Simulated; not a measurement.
# NbTeO: from a guess to a relaxed structure, part 3 of 4

Aim: relax a trial structure of NbTeO and see where it ends, then test the end with a random kick.

DFT PBE+D3(BJ), scalar-relativistic, plane waves, PAW. The steps go on from the part before.

**7. Kicked and relaxed without symmetry**

Atoms are moved at random (σ = 0.15 Å a coordinate) and the cell is strained at random (σ = 1.5 % a component).

File input.yaml:

```yaml
crystal:
  lattice:
    - [3.3455897192, 0.0305104537, 0.0463993507]
    - [-1.6463720316, 2.8762408422, -0.0065333807]
    - [0.1628363818, 0.0675379639, 11.8221828547]
  atoms:
    - { symbol: Nb, position: [0.5981228656, 0.2835308483, 0.0907243436] }
    - { symbol: Nb, position: [0.6876125228, 0.3689546664, 0.5698480096] }
    - { symbol: Te, position: [0.3163649752, 0.6813527849, 0.2695000537] }
    - { symbol: Te, position: [0.4122851756, 0.7110294208, 0.7728560369] }
    - { symbol: O, position: [0.0146326199, 0.9770989975, 0.0369121448] }
    - { symbol: O, position: [-0.0290181591, -0.0219667178, 0.5023126313] }
basis:
  ecutwfc: 420
kpoints:
  mp_grid: { grid: [6, 6, 2] }
hamiltonian:
  xc: pbe
  dispersion: d3bj
scf:
  occupations: { method: gaussian, width: 0.2 }
  lower_state_search: "off"
output:
  forces: true
  stress: true
  eigenvalues: true
relax:
  adjacent_minimum: "off"
  f_tol: 0.025
  max_steps: 60
  cell: { stress_tol: 0.25 }
```

On the command line:

```sh
$ dft run input.yaml --threads 1 --pin off --max-ram 2560MiB --backend cpu --events-out ev --progress --plain --runs-dir out
```

What it wrote:

```text
Warning: RAYON_NUM_THREADS=1 ignored (pool sized by the plan → 1); use --threads N
Engine: dft, aarch64-unknown-linux-gnu
Pseudopotentials: kind: paw
Pseudopotential: Nb, paw, valence charge 13, recommended cutoff 420 eV (normal), Nb.paw
Pseudopotential: Te, paw, valence charge 16, recommended cutoff 420 eV (normal), Te.paw
Pseudopotential: O, paw, valence charge 6, recommended cutoff 420 eV (normal), O.paw
Functional definition: PBE
  parameter kappa = 0.804
  parameter beta = 0.06672455060314922
  exchange = pbe_x(kappa = kappa, mu = beta*pi^2/3)
  correlation = pbe_c(beta = beta)
Crystal: 6 atoms, lattice volume = 114.330 Å³
Basis set: ecut = 420 eV, 2269 PW (Γ), exchange–correlation on 48×48×160 points (8 copies of the dense FFT grid, shifted against one another)
Bands: 42, of which v1, the nominal top of the filled ones, is band 35 counted from 1 (34 counted from 0)
Symmetry: 1 space group operations
Space group: P1 (ITA 1), of the structure as read, at distance tolerance 4.9e-5 Å
k-points: 40 of 72 (time reversal used)
Non-local potential: Nb, projectors of the file, l = 0: 3, l = 1: 2, l = 2: 2, l = 3: 1
Non-local potential: Te, projectors of the file, l = 0: 2, l = 1: 2, l = 2: 2, l = 3: 2
Non-local potential: O, projectors of the file, l = 0: 2, l = 1: 2, l = 2: 1
PAW form: soft (Blöchl's): semilocal exchange-correlation on the pseudo side does not see the compensation charge
PAW one-centre angular grid: Nb, 590 points (default); XC on 64 Gauss nodes
PAW one-centre angular grid: Te, 590 points (default); XC on 64 Gauss nodes
PAW one-centre angular grid: O, 110 points (default); XC on 64 Gauss nodes
Initial density: superposition of atomic densities (neutral atoms: chi_scale 0, normalization atom), corrected by the library's trained network
Initial wavefunctions: pseudopotential atomic-orbital guess
Functional: x = pbe(κ = 0.804, μ = 0.2195149727645171), c = pbe(β = 0.06672455060314922)
SCF iter   1: F=—  HF=-24203.043914 eV  |F-HF|=—  |Δ(HF+E_count)|=         —  Δρ=9.72e-3  dr2=7.55e-1  ethr=1.77e-3  ⟨swp⟩=6.0  Hψ=6556  notcnv=0
preconditioner: auto → Kerker (q_TF=auto, 2.514 Å⁻¹)  [metal: Δε(μ)=0.009 eV  Ē_g=8.524 eV  σ=0.200 eV  W_gap=0.03  n_scr=38 (ndim 8)  ℏωp=20.2 eV  f_vac=0.002  D(μ)=4.03/eV (n_scr^D=38)]
SCF iter   2: F=—  HF=-24203.021848 eV  |F-HF|=—  |Δ(HF+E_count)|=   2.21e-2  Δρ=5.30e-3  dr2=2.78e-1  ethr=1.08e-3  ⟨swp⟩=1.1  Hψ=2005  notcnv=0
SCF iter   3: F=—  HF=-24203.007721 eV  |F-HF|=—  |Δ(HF+E_count)|=   1.41e-2  Δρ=1.27e-3  dr2=1.15e-2  ethr=3.97e-4  ⟨swp⟩=1.0  Hψ=1649  notcnv=0
SCF iter   4: F=—  HF=-24203.006752 eV  |F-HF|=—  |Δ(HF+E_count)|=   9.69e-4  Δρ=4.97e-4  dr2=9.01e-4  ethr=1.65e-5  ⟨swp⟩=2.0  Hψ=1821  notcnv=0
SCF iter   5: F=—  HF=-24203.006719 eV  |F-HF|=—  |Δ(HF+E_count)|=   3.30e-5  Δρ=1.96e-4  dr2=1.05e-4  ethr=1.29e-6  ⟨swp⟩=2.0  Hψ=2133  notcnv=0
SCF iter   6: F=—  HF=-24203.006726 eV  |F-HF|=—  |Δ(HF+E_count)|=   7.18e-6  Δρ=5.86e-5  dr2=1.12e-5  ethr=1.51e-7  ⟨swp⟩=2.0  Hψ=2229  notcnv=0
SCF iter   7: F=—  HF=-24203.006704 eV  |F-HF|=—  |Δ(HF+E_count)|=   2.22e-5  Δρ=2.39e-5  dr2=1.25e-6  ethr=1.59e-8  ⟨swp⟩=2.0  Hψ=2338  notcnv=0
SCF iter   8: F=—  HF=-24203.006704 eV  |F-HF|=—  |Δ(HF+E_count)|=   9.37e-8  Δρ=8.41e-6  dr2=1.43e-7  ethr=1.79e-9  ⟨swp⟩=2.0  Hψ=2335  notcnv=0
SCF iter   9: F=-24203.006704 eV  HF=-24203.006704 eV  |F-HF|=1.02e-8  |Δ(HF+E_count)|=   1.55e-8  Δρ=2.30e-6  dr2=1.65e-8  ethr=1.43e-10  ⟨swp⟩=8.5  Hψ=6660  notcnv=0
SCF 1 converged in 9 iterations: F = -24203.006704 eV  dr2 = 1.65e-8
relax step   1: F+E_penalty+E_count = -24203.00670363 eV  Δ(F+E_penalty+E_count) = +0.000e0 eV  max|allowed force component| = 1.672e0 eV/Å  Δτ_max = 0.0000 Å  P = +0.440 GPa  Ω = 114.330 Å³  (9 SCF iters, dr2 threshold 1.00e-7 eV, accepted)
Crystal: 6 atoms, lattice volume = 112.434 Å³
Basis set: ecut = 420 eV, 2217 PW (Γ), exchange–correlation on 48×48×160 points (8 copies of the dense FFT grid, shifted against one another)
Initial density: handed on by an earlier stage of this run
Initial wavefunctions: those handed on with the density
iter 1 solved again at ethr=9.49e-4 eV; its pass at ethr=3.10e-3 eV (dr2=6.64e-1 eV) is discarded
SCF iter   1: F=—  HF=-24203.605304 eV  |F-HF|=—  |Δ(HF+E_count)|=         —  Δρ=1.41e-2  dr2=6.60e-1  ethr=9.49e-4  ⟨swp⟩=1.0  Hψ=9590  notcnv=0
preconditioner: auto → LDOS  [metal: Δε(μ)=0.011 eV  Ē_g=8.682 eV  σ=0.200 eV  W_gap=0.03  n_scr=38 (ndim 8)  ℏωp=20.4 eV  f_vac=0.015  D(μ)=4.15/eV (n_scr^D=38)  β→1.0]
SCF iter   2: F=—  HF=-24203.554036 eV  |F-HF|=—  |Δ(HF+E_count)|=   5.13e-2  Δρ=6.96e-3  dr2=1.04e-1  ethr=9.43e-4  ⟨swp⟩=2.1  Hψ=2624  notcnv=0
SCF iter   3: F=—  HF=-24203.538881 eV  |F-HF|=—  |Δ(HF+E_count)|=   1.52e-2  Δρ=2.76e-3  dr2=1.66e-2  ethr=1.49e-4  ⟨swp⟩=2.0  Hψ=3365  notcnv=0  defer=1
SCF iter   4: F=—  HF=-24203.534372 eV  |F-HF|=—  |Δ(HF+E_count)|=   4.51e-3  Δρ=5.86e-4  dr2=8.29e-4  ethr=2.37e-5  ⟨swp⟩=2.0  Hψ=2975  notcnv=0  defer=1
SCF iter   5: F=—  HF=-24203.534291 eV  |F-HF|=—  |Δ(HF+E_count)|=   8.09e-5  Δρ=1.62e-4  dr2=5.71e-5  ethr=1.18e-6  ⟨swp⟩=2.0  Hψ=2136  notcnv=0  defer=1
SCF iter   6: F=—  HF=-24203.534313 eV  |F-HF|=—  |Δ(HF+E_count)|=   2.17e-5  Δρ=4.74e-5  dr2=4.84e-6  ethr=8.16e-8  ⟨swp⟩=2.0  Hψ=2237  notcnv=0  defer=1
SCF iter   7: F=-24203.534314 eV  HF=-24203.534314 eV  |F-HF|=3.81e-8  |Δ(HF+E_count)|=   5.21e-7  Δρ=1.32e-5  dr2=2.67e-7  ethr=8.57e-10  ⟨swp⟩=9.6  Hψ=7651  notcnv=0
SCF 2 converged in 7 iterations: F = -24203.534314 eV  dr2 = 2.67e-7
relax step   2: F+E_penalty+E_count = -24203.53431361 eV  Δ(F+E_penalty+E_count) = -5.276e-1 eV  max|allowed force component| = 8.325e-1 eV/Å  Δτ_max = 0.1952 Å  P = +4.258 GPa  Ω = 112.434 Å³  energy of the carried Pulay correction = +2.670e-3 eV  (7 SCF iters, dr2 threshold 6.00e-7 eV, accepted)
Crystal: 6 atoms, lattice volume = 113.382 Å³
Basis set: ecut = 420 eV, 2229 PW (Γ), exchange–correlation on 48×48×160 points (8 copies of the dense FFT grid, shifted against one another)
SCF iter   1: F=—  HF=-24204.135576 eV  |F-HF|=—  |Δ(HF+E_count)|=         —  Δρ=3.47e-2  dr2=1.45e1  ethr=3.10e-3  ⟨swp⟩=7.3  Hψ=6664  notcnv=0
preconditioner: auto → Kerker (q_TF=auto, 2.518 Å⁻¹)  [metal: Δε(μ)=0.030 eV  Ē_g=8.524 eV  σ=0.200 eV  W_gap=0.09  n_scr=38 (ndim 8)  ℏωp=20.3 eV  f_vac=0.009  D(μ)=3.08/eV (n_scr^D=22)]
SCF iter   2: F=—  HF=-24203.821730 eV  |F-HF|=—  |Δ(HF+E_count)|=   3.14e-1  Δρ=1.70e-2  dr2=4.29e0  ethr=3.10e-3  ⟨swp⟩=1.0  Hψ=2000  notcnv=0  defer=3
SCF iter   3: F=—  HF=-24203.709951 eV  |F-HF|=—  |Δ(HF+E_count)|=   1.12e-1  Δρ=5.82e-3  dr2=6.73e-2  ethr=3.10e-3  ⟨swp⟩=1.5  Hψ=2313  notcnv=0  defer=7
SCF iter   4: F=—  HF=-24203.706519 eV  |F-HF|=—  |Δ(HF+E_count)|=   3.43e-3  Δρ=1.91e-3  dr2=5.62e-2  ethr=9.61e-5  ⟨swp⟩=1.2  Hψ=1894  notcnv=0  defer=15
SCF iter   5: F=—  HF=-24203.705270 eV  |F-HF|=—  |Δ(HF+E_count)|=   1.25e-3  Δρ=8.89e-4  dr2=1.42e-2  ethr=8.03e-5  ⟨swp⟩=1.0  Hψ=1641  notcnv=0  defer=15
SCF iter   6: F=—  HF=-24203.704872 eV  |F-HF|=—  |Δ(HF+E_count)|=   3.98e-4  Δρ=2.85e-4  dr2=1.09e-3  ethr=2.03e-5  ⟨swp⟩=1.0  Hψ=1641  notcnv=0  defer=15
SCF iter   7: F=—  HF=-24203.704836 eV  |F-HF|=—  |Δ(HF+E_count)|=   3.66e-5  Δρ=8.60e-5  dr2=4.76e-5  ethr=1.56e-6  ⟨swp⟩=1.0  Hψ=1641  notcnv=0  defer=15
SCF iter   8: F=—  HF=-24203.704823 eV  |F-HF|=—  |Δ(HF+E_count)|=   1.24e-5  Δρ=2.66e-5  dr2=5.68e-6  ethr=6.81e-8  ⟨swp⟩=1.9  Hψ=2013  notcnv=0  defer=14
SCF iter   9: F=—  HF=-24203.704823 eV  |F-HF|=—  |Δ(HF+E_count)|=   5.00e-7  Δρ=1.12e-5  dr2=1.13e-6  ethr=8.11e-9  ⟨swp⟩=2.0  Hψ=1979  notcnv=0  defer=14
SCF iter  10: F=-24203.704823 eV  HF=-24203.704823 eV  |F-HF|=1.50e-7  |Δ(HF+E_count)|=   9.18e-8  Δρ=5.10e-6  dr2=1.99e-7  ethr=8.57e-10  ⟨swp⟩=9.2  Hψ=6408  notcnv=0
SCF 3 converged in 10 iterations: F = -24203.704823 eV  dr2 = 1.99e-7
relax step   3: F+E_penalty+E_count = -24203.70482274 eV  Δ(F+E_penalty+E_count) = -1.705e-1 eV  max|allowed force component| = 3.079e-1 eV/Å  Δτ_max = 0.1904 Å  P = -0.538 GPa  Ω = 113.382 Å³  energy of the carried Pulay correction = +1.329e-3 eV  (10 SCF iters, dr2 threshold 6.00e-7 eV, accepted)
[... from here on, the SCF cycles and remarks between the steps are left out ...]
relax step   4: F+E_penalty+E_count = -24203.72115726 eV  Δ(F+E_penalty+E_count) = -1.633e-2 eV  max|allowed force component| = 2.823e-1 eV/Å  Δτ_max = 0.0649 Å  P = -0.036 GPa  Ω = 112.913 Å³  energy of the carried Pulay correction = +1.991e-3 eV  (9 SCF iters, dr2 threshold 6.00e-7 eV, accepted)
relax step   5: F+E_penalty+E_count = -24203.60643286 eV  Δ(F+E_penalty+E_count) = +1.147e-1 eV  max|allowed force component| = 1.236e0 eV/Å  Δτ_max = 0.1861 Å  P = +1.680 GPa  Ω = 113.834 Å³  energy of the carried Pulay correction = +6.941e-4 eV  (7 SCF iters, dr2 threshold 6.00e-7 eV, rejected (line search))
relax step   6: F+E_penalty+E_count = -24203.74605962 eV  Δ(F+E_penalty+E_count) = -2.490e-2 eV  max|allowed force component| = 3.137e-1 eV/Å  Δτ_max = 0.0556 Å  P = -0.619 GPa  Ω = 113.661 Å³  energy of the carried Pulay correction = +9.369e-4 eV  (11 SCF iters, accepted)
relax step   7: F+E_penalty+E_count = -24203.74690230 eV  Δ(F+E_penalty+E_count) = -8.427e-4 eV  max|allowed force component| = 4.824e-1 eV/Å  Δτ_max = 0.0965 Å  P = +1.040 GPa  Ω = 113.266 Å³  energy of the carried Pulay correction = +1.492e-3 eV  (6 SCF iters, dr2 threshold 6.00e-7 eV, accepted)
relax step   8: F+E_penalty+E_count = -24203.76708342 eV  Δ(F+E_penalty+E_count) = -2.018e-2 eV  max|allowed force component| = 2.042e-1 eV/Å  Δτ_max = 0.0595 Å  P = -0.013 GPa  Ω = 112.819 Å³  energy of the carried Pulay correction = +2.124e-3 eV  (8 SCF iters, dr2 threshold 6.00e-7 eV, accepted)
relax step   9: F+E_penalty+E_count = -24203.73104420 eV  Δ(F+E_penalty+E_count) = +3.604e-2 eV  max|allowed force component| = 2.998e-1 eV/Å  Δτ_max = 0.1190 Å  P = +1.037 GPa  Ω = 111.792 Å³  energy of the carried Pulay correction = +3.584e-3 eV  (7 SCF iters, dr2 threshold 6.00e-7 eV, rejected (line search))
relax step  10: F+E_penalty+E_count = -24203.77607226 eV  Δ(F+E_penalty+E_count) = -8.989e-3 eV  max|allowed force component| = 7.771e-2 eV/Å  Δτ_max = 0.0543 Å  P = -0.374 GPa  Ω = 113.453 Å³  energy of the carried Pulay correction = +1.230e-3 eV  (10 SCF iters, accepted)
relax step  11: F+E_penalty+E_count = -24203.77826111 eV  Δ(F+E_penalty+E_count) = -2.189e-3 eV  max|allowed force component| = 3.885e-2 eV/Å  Δτ_max = 0.0131 Å  P = +0.137 GPa  Ω = 112.781 Å³  energy of the carried Pulay correction = +2.179e-3 eV  (6 SCF iters, dr2 threshold 6.00e-7 eV, accepted)
relax step  12: F+E_penalty+E_count = -24203.77829552 eV  Δ(F+E_penalty+E_count) = -3.441e-5 eV  max|allowed force component| = 9.310e-3 eV/Å  Δτ_max = 0.0072 Å  P = +0.025 GPa  Ω = 112.996 Å³  energy of the carried Pulay correction = +1.874e-3 eV  (7 SCF iters, dr2 threshold 9.43e-8 eV, accepted)
Initial wavefunctions: pseudopotential atomic-orbital guess (no wavefunctions were taken with the density)
iter 1 solved again at ethr=8.26e-8 eV; its pass at ethr=3.10e-3 eV (dr2=5.78e-5 eV) is discarded
SCF iter   1: F=—  HF=-24203.778060 eV  |F-HF|=—  |Δ(HF+E_count)|=         —  Δρ=2.33e-4  dr2=4.64e-6  ethr=8.26e-8  ⟨swp⟩=4.0  Hψ=11586  notcnv=0
preconditioner: auto → Kerker (q_TF=auto, 2.519 Å⁻¹)  [metal: Δε(μ)=0.028 eV  Ē_g=8.512 eV  σ=0.200 eV  W_gap=0.08  n_scr=38 (ndim 8)  ℏωp=20.4 eV  f_vac=0.009  D(μ)=3.35/eV (n_scr^D=26)]
SCF iter   2: F=—  HF=-24203.778289 eV  |F-HF|=—  |Δ(HF+E_count)|=   2.29e-4  Δρ=1.21e-4  dr2=1.25e-6  ethr=6.63e-9  ⟨swp⟩=2.0  Hψ=2036  notcnv=0
SCF iter   3: F=—  HF=-24203.778354 eV  |F-HF|=—  |Δ(HF+E_count)|=   6.50e-5  Δρ=3.21e-6  dr2=9.52e-9  ethr=1.79e-9  ⟨swp⟩=2.0  Hψ=2362  notcnv=0
SCF iter   4: F=—  HF=-24203.778354 eV  |F-HF|=—  |Δ(HF+E_count)|=   1.19e-8  Δρ=8.12e-7  dr2=2.62e-9  ethr=1.36e-11  ⟨swp⟩=2.2  Hψ=2579  notcnv=0
iter 5 did not close the SCF: its close was put off for the readings that it lacked (scf_convergence_deferred on its scf_iter line)
SCF iter   5: F=-24203.778354 eV  HF=-24203.778354 eV  |F-HF|=6.33e-10  |Δ(HF+E_count)|=  1.02e-10  Δρ=2.83e-7  dr2=8.18e-10  ethr=3.74e-12  ⟨swp⟩=1.1  Hψ=1684  notcnv=0
SCF iter   6: F=-24203.778354 eV  HF=-24203.778354 eV  |F-HF|=1.31e-10  |Δ(HF+E_count)|=  7.28e-12  Δρ=1.23e-7  dr2=1.45e-10  ethr=1.17e-12  ⟨swp⟩=3.8  Hψ=5663  notcnv=0
SCF 13 converged in 6 iterations: F = -24203.778354 eV  dr2 = 1.45e-10
relax step  13: F+E_penalty+E_count = -24203.77835408 eV  Δ(F+E_penalty+E_count) = -5.856e-5 eV  max|allowed force component| = 9.332e-3 eV/Å  Δτ_max = 0.0000 Å  P = +0.027 GPa  Ω = 112.996 Å³  stress off target by 9.84e-2 GPa  SCF on the basis re-selected at this cell (its energy is not comparable with the rows above)  (6 SCF iters)
basis re-selected at this cell: Δ(F+E_penalty+E_count) = -5.856e-5 eV, ΔP = +0.002 GPa vs the last step (what re-selecting the basis moved, of the pressure what is left beyond the Pulay correction that the steps carried, after the strain that the cell walked since its last selection, with what the two solves' SCF thresholds leave and, on support functions, any second-order correction that the steps lacked; it is no measure of the basis error at this ecutwfc). This SCF's stress stands 9.84e-2 GPa from its target on what of the cell is left free (relax.cell.stress_tol is 2.50e-1 GPa) and its largest allowed force component is 9.33e-3 eV/Å (relax.f_tol is 2.50e-2 eV/Å): within both
SCF converged after 6 iterations
Free energy (F): -24203.778354 eV
Harris-Foulkes:  -24203.778354 eV  (|F-HF|=1.31e-10)
Internal energy: -24203.711297 eV  (E = F + TS)
E sigma→0 (E₀):  -24203.744825 eV
Entropy (-TS):   -0.067058 eV (-11.176 meV/atom)
Fermi energy:    12.868616 eV
--- Per-component energies (eV) ---
  E_band       = -686.729921
  E_kinetic    = 1500.575237
  E_local      = -4902.504955  (includes V_loc(G=0)·N_el)
  E_nonlocal   = -285.532852
  E_hartree    = 2434.422844
  E_xc         = -747.665518
  E_vxc        = -823.135582  (∫ρ·V_xc dr)
  E_paw        = -15786.828273  (= ΣΔE_a)
  E_vpaw       = -1044.981850  (= ΣTr[D̂ρ^β])
  E_aug_tail   = 0.004428  (compensation charges beyond the density's cutoff)
  E_ewald      = -6413.791142
  E_disp       = -2.391064  (pairwise vdW)
  E_smearing   = -0.067058  (= −TS)
  E_closure    = 0.000000  (closes the sum)
  Σ components = -24203.778354   (vs F -24203.778354, Δ=0.00e0)
--- Forces (eV/Å), atoms counted from 1 ---
  atom   1  Nb     0.00933160     0.00574146    -0.00437971
  atom   2  Nb    -0.00582897    -0.00045425    -0.00633603
  atom   3  Te    -0.00359247     0.00053276     0.00557572
  atom   4  Te    -0.00107217     0.00095727     0.00929977
  atom   5  O     -0.00528615    -0.00621161     0.00237712
  atom   6  O      0.00644827    -0.00056567    -0.00653641
  max |Σ_I F_I| component: 4.70e-7 eV/Å
--- Stress (GPa, compression-positive) ---
        0.053302      -0.042500      -0.009468
       -0.042500       0.056444       0.006753
       -0.009468       0.006753      -0.029560
  P = ⅓ Tr σ = 0.0267 GPa (0.267 kbar)
--- Band table (eV; the first three rows and the last of 40) ---
  k-point 0: bands = ["-43.1958", "-43.1956", "-24.3454", "-24.3454", "-24.3411", "-24.3411", "-24.2745", "-24.2744", "-24.2684", "-24.2683", "-24.2611", "-24.2611", "-19.3586", "-19.3571", "-19.2507", "-19.2503", "-19.0326", "-19.0318", "-6.9263", "-6.9141", "-0.4556", "-0.3990", "6.0408", "6.3238", "6.3264", "6.6098", "6.7303", "7.0385", "8.2477", "9.9883", "12.5239", "12.5330", "12.8485", "12.9043", "13.0644", "13.4337", "13.9750", "14.0598", "14.4095", "14.4230", "15.3803", "16.9111"]
  k-point 1: bands = ["-43.1958", "-43.1956", "-24.3454", "-24.3454", "-24.3411", "-24.3411", "-24.2745", "-24.2744", "-24.2684", "-24.2683", "-24.2612", "-24.2611", "-19.3586", "-19.3572", "-19.2507", "-19.2503", "-19.0326", "-19.0318", "-6.9210", "-6.9194", "-0.4280", "-0.4270", "6.2995", "6.3016", "6.3626", "6.3652", "6.7575", "6.7619", "9.1565", "9.1628", "12.5312", "12.5327", "12.8764", "12.8816", "13.3118", "13.3146", "14.0053", "14.0082", "14.4204", "14.4240", "16.2227", "16.2267"]
  k-point 2: bands = ["-43.1876", "-43.1874", "-24.3456", "-24.3455", "-24.3337", "-24.3337", "-24.2768", "-24.2767", "-24.2697", "-24.2696", "-24.2577", "-24.2577", "-19.4077", "-19.4052", "-19.2957", "-19.2947", "-19.0556", "-19.0552", "-6.7872", "-6.7789", "-0.0959", "-0.0682", "6.0849", "6.0988", "6.6129", "6.8544", "6.9318", "7.1780", "8.9790", "10.0118", "10.9505", "11.1069", "12.3390", "12.4203", "12.6407", "12.7436", "14.0855", "14.2549", "14.8072", "14.8413", "15.5583", "16.0535"]
  k-point 39: bands = ["-43.1614", "-43.1587", "-24.3491", "-24.3440", "-24.3095", "-24.3060", "-24.2897", "-24.2852", "-24.2767", "-24.2712", "-24.2436", "-24.2413", "-19.6875", "-19.5018", "-19.3399", "-19.2923", "-19.1941", "-19.1343", "-6.6672", "-6.4612", "1.8376", "1.8503", "5.8535", "5.8538", "6.7609", "6.9358", "7.0627", "7.2055", "7.8633", "8.1578", "9.7400", "9.8309", "11.3375", "11.6202", "12.7437", "13.5465", "13.5905", "13.8700", "14.6249", "14.7408", "15.8178", "16.0949"]
--- Relaxed structure (12 steps of the walk, 10 accepted, 1 SCFs on fresh bases) ---
  F+E_penalty+E_count = -24203.77835408 eV   max|allowed force component| = 9.332e-3 eV/Å   (the final SCF, on the basis selected at the relaxed cell)
  cell:  # Å, volume = 112.9963 Å³
    - [3.3238348503171524, 0.002309099255908376, -0.003290460484449087]
    - [-1.6612745335670542, 2.958523804361067, 0.044642541030944574]
    - [-0.010771821965337353, 0.17884318163282806, 11.488916746345142]
  atoms:
    - { symbol: Nb, position: [0.6369455442503709, 0.35733134299782426, 0.08784673471736387] }
    - { symbol: Nb, position: [0.7201250225082712, 0.3581216315846974, 0.5881637057661552] }
    - { symbol: Te, position: [0.3087579913159257, 0.6566831496154382, 0.26489716392313306] }
    - { symbol: Te, position: [0.3498603445610136, 0.6569934691553906, 0.7651406579382821] }
    - { symbol: O, position: [0.0015733399262145, 0.9853071614656294, 0.017899835029411726] }
    - { symbol: O, position: [-0.017262242561796017, -0.014436754718980604, 0.518205122525654] }
```

Run time: 3.3 min. Hardware: 1 thread of Arm Neoverse V2, shared host; peak memory 0.44 GiB.

Relaxation path:

```csv
step,E - E(step 1) (eV/cell),largest force component (eV/Å),pressure (GPa),volume (Å³)
1,0.0000,1.6715,0.44,114.33
2,-0.5276,0.8325,4.26,112.43
3,-0.6981,0.3079,-0.54,113.38
4,-0.7145,0.2823,-0.04,112.91
5,-0.5997,1.2362,1.68,113.83
6,-0.7394,0.3137,-0.62,113.66
7,-0.7402,0.4824,1.04,113.27
8,-0.7604,0.2042,-0.01,112.82
9,-0.7243,0.2999,1.04,111.79
10,-0.7694,0.0777,-0.37,113.45
11,-0.7716,0.0388,0.14,112.78
12,-0.7716,0.0093,0.02,113.00
13,-0.7716,0.0093,0.03,113.00
```

Step 1 is the start. Step 13 repeats the geometry before it on a plane-wave basis chosen anew for that cell, so its energy need not be comparable with the rows above. Steps 5, 9 were tried and not accepted.

|  | before | after | change |
| --- | --- | --- | --- |
| a (Å) | 3.346 | 3.324 | -0.7 % |
| b (Å) | 3.314 | 3.393 | +2.4 % |
| c (Å) | 11.823 | 11.490 | -2.8 % |
| α (°) | 90.22 | 88.44 | -2.0 % |
| β (°) | 88.41 | 90.11 | +1.9 % |
| γ (°) | 119.26 | 119.27 | 0.0 % |
| volume (Å³/atom) | 19.05 | 18.83 | -1.2 % |
| shortest distance (Å) | 1.837 | 2.008 | +9.3 % |
| space group (0.01 Å) | P1 | P1 | same |

Change from the reference: -21.5 meV/atom, +1.7 % in volume. At a tolerance of 0.1 Å, which suits this loose relaxation, its space group is Cc. The end is relaxed again on a finer mesh, to see whether the gain is real. In a metal a coarse mesh leaves noise of tens of meV/atom between unlike cells.

(Part 3 of 4 ends here.)
